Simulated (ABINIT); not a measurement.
Crystal: Al3Cl.

```
Al Cl
1.0
     4.00408    0.00000    0.00000
     0.00000    4.00408    0.00000
     0.00000    0.00000    4.00408
Al Cl
3 1
Cartesian
  0.0000 2.0020 2.0020
  2.0020 0.0000 2.0020
  2.0020 2.0020 0.0000
  0.0000 0.0000 0.0000
```

The cell was built by a generator and needn't be a form met in nature.

| Item | Value |
| --- | --- |
| Program | ABINIT 10.8.3 (patched build) |
| Task | relaxation of cell and atoms |
| Functional | LDA |
| Potentials or basis | PseudoDojo NC SR LDA v0.4.1 standard |
| Cutoff | 762 eV |
| k mesh | 5 × 5 × 5 |
| Occupations | fermi-dirac, width 0.05 eV |
| Spin | no spin polarisation |

At the start: pressure 11.9 GPa; volume 16.05 Å³/atom.

Task: Where does the relaxation end?

Result: Over 5 steps the energy falls by 96.8 meV/atom and the volume is 19.08 Å³/atom (+18.9 %); space group Pm-3m (No. 221, to 0.05 Å).

Step by step:
| step | energy change (eV) | largest force (eV/Å) | pressure (GPa) | volume (Å³) |
| --- | --- | --- | --- | --- |
| 1 | 0.0000 | 0.0000 | 11.87 | 64.20 |
| 2 | -0.1511 | 0.0000 | 8.72 | 66.56 |
| 3 | -0.3802 | 0.0000 | 1.23 | 74.49 |
| 4 | -0.3870 | 0.0000 | 0.19 | 76.03 |
| 5 | -0.3871 | 0.0000 | 0.01 | 76.33 |

Final structure:
```cif
data_structure
_symmetry_space_group_name_H-M 'P 1'
_symmetry_Int_Tables_number 1
_cell_length_a 4.2420
_cell_length_b 4.2420
_cell_length_c 4.2420
_cell_angle_alpha 90.000
_cell_angle_beta 90.000
_cell_angle_gamma 90.000
_cell_volume 76.33
loop_
_atom_site_label
_atom_site_type_symbol
_atom_site_fract_x
_atom_site_fract_y
_atom_site_fract_z
_atom_site_occupancy
Al1 Al 0.00000 0.50000 0.50000 1
Al2 Al 0.50000 0.00000 0.50000 1
Al3 Al 0.50000 0.50000 0.00000 1
Cl1 Cl 0.00000 0.00000 0.00000 1
```

Caveat: the volume moved by over 15 %.

Run time: a run of the LDA cell relaxation behind this (4 atoms in its input) needed 49 s of wall time on one thread of Arm Neoverse V2. The command was `abinit run.abi > log 2>&1`. The host was shared, so the time is rough.
